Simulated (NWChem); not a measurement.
Basis-set dependence for ethylene glycol (C2H6O2)

SMILES: OCCO
```xyz
10

O      1.3394    -0.5140     0.0167
C      0.6212     0.6720    -0.2370
C     -0.8180     0.2591    -0.4526
O     -1.3084    -0.4350     0.6556
H      2.2021    -0.2896     0.3758
H      0.6709     1.3635     0.6262
H      1.0037     1.2079    -1.1282
H     -1.4438     1.1528    -0.6069
H     -0.8765    -0.3479    -1.3802
H     -0.6229    -1.0811     0.8715
```
Charge 0, spin multiplicity 1.

Everything below was run with NWChem. The geometry was optimised at PBE0/def2-SVP, a minimum by its harmonic frequencies. It is one conformer; others weren't searched.

Hartree-Fock energies in Ha, correlation energies in mHa.

The correlated methods keep 4 core orbitals frozen. The Pople sets run with spherical d functions.

```json
[
 {"basis": "cc-pVDZ", "functions": "86", "RHF": "-228.95191", "MP2": "-660.8", "SCS-MP2": "-650.3"},
 {"basis": "6-311G**", "functions": "108", "RHF": "-228.99963", "MP2": "-705.9", "SCS-MP2": "-695.0"}
]
```

From cc-pVDZ to 6-311G** the Hartree-Fock energy moves by -47.7 mHa and the MP2 correlation energy by -45.1 mHa, which is 6 % of its value in the larger set.
